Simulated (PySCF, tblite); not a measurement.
**C₆H₉GeNS: geometry, infrared bands and NMR shifts**

Aim: predict the infrared bands and NMR shifts of C₆H₉GeNS (`S=C(C#CC1CC1)[NH][GeH3]`).

Computed with tblite 0.8.0 and PySCF 2.14.0, with density-fitted response routines of our own, on a single molecule in the gas phase. Atoms count from 0, in the outputs and in this text.

## 1. The starting structure

18 atoms, charge 0, multiplicity 1; geometry from: force field or distance geometry start.

Bonds of the start (Å): S0–C1 1.64, C1–C2 1.42, C2–C3 1.22, C3–C4 1.46, C4–C5 1.53, C5–C6 1.51, C1–N7 1.44, N7–Ge8 1.88, C6–C4 1.48, C4–H9 1.12, C5–H10 1.11, C5–H11 1.10, C6–H12 1.12, C6–H13 1.11, N7–H14 1.04, Ge8–H15 1.55, Ge8–H16 1.55, Ge8–H17 1.53.

## 2. Relaxing the molecule with GFN2-xTB

The job: settings as JSON, then the geometry in Å.

```
{"job": {"kind": "relax", "xc": "GFN2-xTB", "basis": "xTB"}, "charge": 0, "multiplicity": 1}
S      2.324800    -1.317700    -1.604300
C      1.586700    -0.179300    -0.678200
C      0.173400    -0.064700    -0.794100
C     -1.033800     0.037200    -0.931300
C     -2.488200     0.119800    -1.085200
C     -3.276000    -0.941900    -0.314300
C     -3.294800     0.513800     0.095900
N      2.368600     0.623800     0.219000
Ge     4.219700     0.282300     0.220200
H     -2.886600     0.257800    -2.118300
H     -4.214400    -1.315500    -0.765800
H     -2.622400    -1.667500     0.183700
H     -2.699400     0.746800     1.018800
H     -4.300900     0.967500    -0.033200
H      1.971800     1.358600     0.834700
H      4.469700    -1.242300     0.307000
H      4.775000     0.745200    -1.154400
H      4.918000     1.082500     1.323400
```

Run with:

```sh
$ OMP_NUM_THREADS=1 python probes_run.py task.json out
```

This one command runs all jobs of the session in turn.

Standard output:

```text
step      E/eV     max force
  0    -691.93275    2.118
  1    -692.16592    1.114
  2    -692.33013    1.329
  3    -692.40102    0.658
  4    -692.45095    1.718
  5    -692.48323    1.498
  6    -692.52288    0.682
  7    -692.55548    0.350
  8    -692.57015    0.396
  9    -692.58819    0.322
 10    -692.59825    0.251
 11    -692.60573    0.215
 12    -692.61114    0.176
 13    -692.61581    0.159
 14    -692.61894    0.159
 15    -692.62162    0.149
 16    -692.62455    0.148
 17    -692.62723    0.138
 18    -692.62905    0.116
 19    -692.63029    0.072
 20    -692.63142    0.080
 21    -692.63267    0.088
 22    -692.63392    0.079
 23    -692.63509    0.073
 24    -692.63631    0.082
 25    -692.63766    0.098
 26    -692.63901    0.091
 27    -692.64019    0.072
 28    -692.64116    0.079
 29    -692.64192    0.066
 30    -692.64242    0.043
 31    -692.64268    0.030
 32    -692.64281    0.026
 33    -692.64293    0.025
 34    -692.64307    0.026
 35    -692.64320    0.033
 36    -692.64331    0.028
 37    -692.64339    0.022
 38    -692.64345    0.028
 39    -692.64354    0.031
 40    -692.64362    0.026
 41    -692.64370    0.024
 42    -692.64378    0.024
 43    -692.64387    0.028
 44    -692.64401    0.042
 45    -692.64418    0.042
 46    -692.64432    0.024
 47    -692.64440    0.021
 48    -692.64447    0.023
 49    -692.64456    0.040
 50    -692.64473    0.054
 51    -692.64500    0.055
 52    -692.64532    0.044
 53    -692.64559    0.040
 54    -692.64580    0.032
 55    -692.64597    0.041
 56    -692.64618    0.043
 57    -692.64641    0.043
 58    -692.64666    0.050
 59    -692.64692    0.048
 60    -692.64716    0.051
 61    -692.64736    0.042
 62    -692.64748    0.025
 63    -692.64756    0.019
 64    -692.64763    0.022
 65    -692.64771    0.025
 66    -692.64778    0.025
 67    -692.64784    0.018
 68    -692.64788    0.013
 69    -692.64792    0.013
 70    -692.64795    0.012
 71    -692.64798    0.013
 72    -692.64802    0.015
 73    -692.64807    0.018
 74    -692.64812    0.021
 75    -692.64816    0.018
 76    -692.64820    0.014
 77    -692.64824    0.018
 78    -692.64832    0.030
 79    -692.64843    0.041
 80    -692.64859    0.042
 81    -692.64875    0.032
 82    -692.64886    0.030
 83    -692.64895    0.030
 84    -692.64906    0.038
 85    -692.64921    0.034
 86    -692.64937    0.026
 87    -692.64951    0.025
 88    -692.64963    0.028
 89    -692.64973    0.033
 90    -692.64986    0.036
 91    -692.64999    0.029
 92    -692.65011    0.030
 93    -692.65023    0.025
 94    -692.65036    0.026
 95    -692.65052    0.030
 96    -692.65067    0.024
 97    -692.65079    0.020
 98    -692.65089    0.027
 99    -692.65100    0.036
100    -692.65122    0.042
101    -692.65168    0.060
102    -692.65214    0.077
103    -692.65254    0.075
104    -692.65294    0.056
105    -692.65341    0.063
106    -692.65422    0.070
107    -692.65509    0.057
108    -692.65600    0.206
109    -692.65668    0.192
110    -692.65716    0.256
111    -692.65788    0.321
112    -692.65882    0.106
113    -692.65990    0.126
114    -692.66105    0.192
115    -692.66208    0.150
116    -692.66268    0.078
117    -692.66305    0.112
118    -692.66346    0.112
119    -692.66383    0.103
120    -692.66423    0.076
121    -692.66463    0.039
122    -692.66490    0.076
123    -692.66517    0.052
124    -692.66551    0.049
125    -692.66575    0.040
126    -692.66602    0.039
127    -692.66624    0.034
128    -692.66644    0.042
129    -692.66672    0.044
130    -692.66693    0.042
131    -692.66718    0.047
132    -692.66745    0.045
133    -692.66772    0.066
134    -692.66802    0.065
135    -692.66826    0.044
136    -692.66848    0.030
137    -692.66857    0.022
138    -692.66865    0.024
139    -692.66872    0.023
140    -692.66878    0.021
141    -692.66883    0.016
142    -692.66886    0.012
143    -692.66888    0.011
144    -692.66890    0.011
145    -692.66891    0.008
```

Along the way: (not every step is listed)

```csv
step,energy from step 0 (eV),largest force (eV/Å)
0,0.0000,2.1177
1,-0.2332,1.1136
2,-0.3974,1.3294
3,-0.4683,0.6579
4,-0.5182,1.7177
5,-0.5505,1.4978
6,-0.5901,0.6817
7,-0.6227,0.3498
8,-0.6374,0.3963
21,-0.6999,0.0882
34,-0.7103,0.0261
47,-0.7116,0.0211
60,-0.7144,0.0512
73,-0.7153,0.0175
86,-0.7166,0.0263
99,-0.7182,0.0360
112,-0.7261,0.1059
125,-0.7330,0.0403
138,-0.7359,0.0235
140,-0.7360,0.0213
141,-0.7361,0.0164
142,-0.7361,0.0121
143,-0.7361,0.0114
144,-0.7361,0.0110
145,-0.7362,0.0078
```

Close pairs (by a distance rule), those that changed most:

```csv
bond,before (Å),after (Å),change (Å)
C1–N7,1.436,1.343,-0.092
Ge8–H16,1.553,1.487,-0.066
Ge8–H15,1.547,1.487,-0.060
C3–C4,1.465,1.419,-0.046
C6–H12,1.123,1.080,-0.043
C4–H9,1.116,1.084,-0.032
C6–H13,1.111,1.079,-0.032
N7–Ge8,1.882,1.853,-0.029
```

The next job starts from the end point, and lists it.

## 3. Vibrational analysis with GFN2-xTB

The job: settings as JSON, then the geometry in Å.

```
{"job": {"kind": "ir", "xc": "GFN2-xTB", "basis": "xTB"}, "charge": 0, "multiplicity": 1}
S      2.512660    -0.344274    -2.223955
C      1.612761    -0.057308    -0.865757
C      0.212282    -0.094644    -0.895594
C     -0.990002    -0.153399    -1.004286
C     -2.405939    -0.210445    -1.084365
C     -3.183639    -0.788799     0.075235
C     -3.227793     0.678772    -0.180572
N      2.269064     0.209398     0.275533
Ge     4.119849     0.204269     0.185569
H     -2.781809    -0.398037    -2.083366
H     -4.052313    -1.385145    -0.158551
H     -2.621935    -1.143728     0.926141
H     -2.695709     1.331868     0.494465
H     -4.127506     1.110274    -0.591608
H      1.719569     0.385118     1.106372
H      4.601411    -1.160300    -0.158702
H      4.590108     1.293409    -0.711684
H      4.440182     0.529289     1.618710
```

Standard output:

```text
mode    cm-1     km/mol
  1      27.1      1.57
  2      50.3      0.90
  3      57.2      0.01
  4     132.4     12.25
  5     134.2      2.53
  6     145.5     13.89
  7     239.5      0.33
  8     266.9      3.21
  9     274.3      0.04
 10     425.7     17.03
 11     454.4     10.45
 12     456.5      0.05
 13     510.2    101.16
 14     549.5     85.40
 15     551.3     13.84
 16     566.6     74.61
 17     626.3     56.83
 18     676.8     52.79
 19     742.4    237.59
 20     800.3     19.91
 21     804.4     84.29
 22     840.8    131.15
 23     856.1      1.72
 24     879.8      6.97
 25     934.7      1.04
 26    1001.7     99.81
 27    1060.3     20.19
 28    1067.2      2.93
 29    1070.4      0.60
 30    1071.3     16.05
 31    1151.7      0.20
 32    1192.4     61.92
 33    1234.7      3.66
 34    1262.5     95.07
 35    1353.9    185.71
 36    1428.5    166.77
 37    1430.9      0.17
 38    1479.9      2.58
 39    1976.2    280.33
 40    2069.5    262.33
 41    2108.6    346.72
 42    2314.7    337.97
 43    3035.6     13.48
 44    3092.7     14.49
 45    3094.8     27.28
 46    3098.0      0.19
 47    3116.5     49.03
 48    3383.1      0.61
```

Which atoms move in the most intense modes:

```csv
cm⁻¹,km/mol,atoms
742,237.6,"H17 38 %, H15 27 %, H16 27 %"
841,131.2,"H17 53 %, H16 24 %, H15 22 %"
1354,185.7,"C4 26 %, C1 22 %, N7 17 %"
1428,166.8,"C1 38 %, C4 14 %, N7 13 %"
1976,280.3,H17 85 %
2070,262.3,"H16 43 %, H15 42 %, H17 14 %"
2109,346.7,"H15 49 %, H16 49 %"
2315,338.0,"C3 50 %, C2 48 %"
```

## 4. Nuclear shieldings: PBE0/pcSseg-1

Settings changed since step 3:

```diff
@@ -1,2 +1,2 @@
-{"job": {"kind": "ir", "xc": "GFN2-xTB", "basis": "xTB"}, "charge": 0, "multiplicity": 1}
+{"job": {"kind": "nmr", "xc": "PBE0", "basis": "pcSseg-1"}, "charge": 0, "multiplicity": 1}
 S      2.512660    -0.344274    -2.223955
```

With the program's defaults for keys left out, this is: GIAO PBE0/pcSseg-1 NMR shielding, non-relativistic, gas phase.

Standard output:

```text
coarse grid: 72184 points
cycle   1  E = -2762.7968862832  dE =  8.728e-01  |g| = 9.430e-01  |ddm| = 4.490e+00
cycle   2  E = -2762.7153810626  dE =  8.151e-02  |g| = 1.051e+00  |ddm| = 1.691e+00
cycle   3  E = -2762.8692598357  dE = -1.539e-01  |g| = 2.938e-01  |ddm| = 1.357e+00
cycle   4  E = -2762.8916160767  dE = -2.236e-02  |g| = 1.003e-01  |ddm| = 4.969e-01
cycle   5  E = -2762.8935090252  dE = -1.893e-03  |g| = 3.737e-02  |ddm| = 1.140e-01
cycle   6  E = -2762.8938456280  dE = -3.366e-04  |g| = 1.041e-02  |ddm| = 4.455e-02
cycle   7  E = -2762.8938689238  dE = -2.330e-05  |g| = 4.252e-03  |ddm| = 1.213e-02
cycle   8  E = -2762.8938729807  dE = -4.057e-06  |g| = 8.055e-04  |ddm| = 4.621e-03
final grid: 151376 points
cycle   9  E = -2762.8939134130  dE =  9.652e-08  |g| = 1.139e-03  |ddm| = 4.706e-03
cycle  10  E = -2762.8939128498  dE =  5.631e-07  |g| = 1.915e-03  |ddm| = 3.364e-03
cycle  11  E = -2762.8939136626  dE = -8.127e-07  |g| = 3.488e-04  |ddm| = 2.307e-03
cycle  12  E = -2762.8939136909  dE = -2.832e-08  |g| = 5.255e-05  |ddm| = 3.462e-04
cycle  13  E = -2762.8939136916  dE = -6.939e-10  |g| = 9.914e-06  |ddm| = 6.627e-05
converged SCF energy = -2762.8939136916

GIAO shielding tensors (ppm)
atom      isotropic    diamagn.    paramagn.     s11        s22        s33       span
  0 S       84.630    1057.850    -973.220   -277.492     -2.570    533.951    811.442
  1 C       -8.166     262.204    -270.370   -140.982    -10.858    127.341    268.324
  2 C      106.216     246.798    -140.583      7.919     25.577    285.151    277.232
  3 C       71.577     257.684    -186.107     -9.077     23.094    200.712    209.789
  4 C      183.377     257.056     -73.680    153.509    168.698    227.924     74.415
  5 C      172.891     254.572     -81.681    141.585    173.886    203.201     61.616
  6 C      172.833     255.014     -82.181    141.405    173.799    203.294     61.889
  7 N      108.034     329.288    -221.254    -14.223    142.635    195.691    209.914
  8 Ge    1548.108    2752.658   -1204.550   1414.915   1579.100   1650.307    235.392
  9 H       29.991      30.391      -0.401     22.175     27.890     39.907     17.732
 10 H       30.669      29.805       0.865     25.108     26.294     40.606     15.498
 11 H       30.917      32.192      -1.275     25.379     28.512     38.861     13.482
 12 H       30.934      32.236      -1.302     25.370     28.529     38.903     13.533
 13 H       30.677      29.801       0.876     25.103     26.315     40.612     15.510
 14 H       26.182      37.605     -11.424     18.964     27.121     32.460     13.496
 15 H       26.735      27.593      -0.858     19.460     22.619     38.127     18.667
 16 H       26.702      27.558      -0.855     19.397     22.608     38.102     18.705
 17 H       27.505      27.609      -0.105     20.671     22.553     39.290     18.618
```

Wall time 2.7 min (1 thread of Intel Xeon at 2.50GHz, shared host); peak memory 1.1 GiB.

Shifts follow as δ = σ(reference) − σ, with reference shieldings (ppm) from runs at the same level and on the same kind of geometry: 1H TMS 31.72, 13C TMS 186.9, 15N NH3 267.7, 33S CS2 504, 73Ge GeMe4 1331. The references are single molecules in the gas phase, so shifts against H2O, NH3, PH3, H3PO4 or CFCl3 are not on the usual liquid scales and can be off by tens of ppm. Atoms listed in one row are averaged.

```csv
atoms,environment,σ (ppm),δ (ppm)
C1,thiocarbonyl carbon,-8.2,195.1
C3,alkyne carbon,71.6,115.3
C2,alkyne carbon,106.2,80.7
"C5, C6",three-membered-ring carbon,172.9,14.1
C4,three-membered-ring carbon,183.4,3.5
H14,hydrogen on a thioamide-type nitrogen,26.18,5.54
"H15, H16, H17",hydrogen on a germanium bonded to N,26.98,4.74
H9,hydrogen on a three-membered-ring carbon,29.99,1.73
"H10, H13",hydrogen on a three-membered-ring carbon,30.67,1.04
"H11, H12",hydrogen on a three-membered-ring carbon,30.93,0.79
S0,thione sulfur,85,419
N7,thioamide-type nitrogen,108.0,159.7
Ge8,"germanium bonded to N, 3 H",1548,-217
```

Charges from the same density, by scheme (e):

```csv
atoms,Mulliken,IAO,Hirshfeld,ESP fit
S0,-0.15,-0.20,-0.18,-0.27
C1,-0.18,0.05,0.07,0.06
C2,0.17,-0.09,-0.07,0.05
C3,0.13,0.01,-0.01,-0.25
C4,-0.35,-0.15,-0.02,0.14
"C5, C6",-0.17,-0.27,-0.07,-0.30
N7,-0.62,-0.50,-0.18,-0.33
Ge8,0.45,0.61,0.33,0.37
```

Mayer bond orders: S0–C1 1.61, C1–C2 1.04, C2–C3 2.10, C3–C4 1.16, C4–C5 0.91, C5–C6 0.98, C1–N7 1.28, N7–Ge8 0.69, C6–C4 0.91.

Ring of atoms C4, C5, C6: NICS(0) -43.9, NICS(1) -8.4, NICS(1)zz -23.1 ppm (means of both faces).

In rings of three or four atoms NICS is ruled by the nearby σ bonds, so it says little on aromaticity.

## 5. Summary of results

```
                                                               quantity                              value
                              strongest single infrared mode (GFN2-xTB)              2109 cm⁻¹, 347 km/mol
                                           zero-point energy (GFN2-xTB)                      78.8 kcal/mol
13C shifts against TMS (PBE0/pcSseg-1, means over atoms taken as alike)  195.1, 115.3, 80.7, 14.1, 3.5 ppm
 1H shifts against TMS (PBE0/pcSseg-1, means over atoms taken as alike)   5.54, 4.74, 1.73, 1.04, 0.79 ppm
                                 33S shifts against CS2 (PBE0/pcSseg-1)                            419 ppm
                                 15N shifts against NH3 (PBE0/pcSseg-1)                          159.7 ppm
                              73Ge shifts against GeMe4 (PBE0/pcSseg-1)                           -217 ppm
```

**Reading.** The optimisation took 145 steps and gained 0.736 eV; among the close pairs (by a distance rule), C1–N7 changed most, from 1.436 to 1.343 Å. All 48 modes are real, so the xTB geometry is a minimum. The strongest single mode, at 2109 cm⁻¹, moves mainly H15 and H16. Unscaled tight-binding wavenumbers are off by several per cent, some by more. Its intensities can rank the bands wrongly. C1 (thiocarbonyl carbon) lies farthest downfield among carbon, at 195.1 ppm; the small n→π* gap of C=S deshields it strongly. At PBE0/pcSseg-1: Shielding is most anisotropic at S0 (span 811 ppm, paramagnetic term -973 ppm). Spin-orbit coupling is left out, which matters for shieldings and couplings at and beside the heavy atoms.
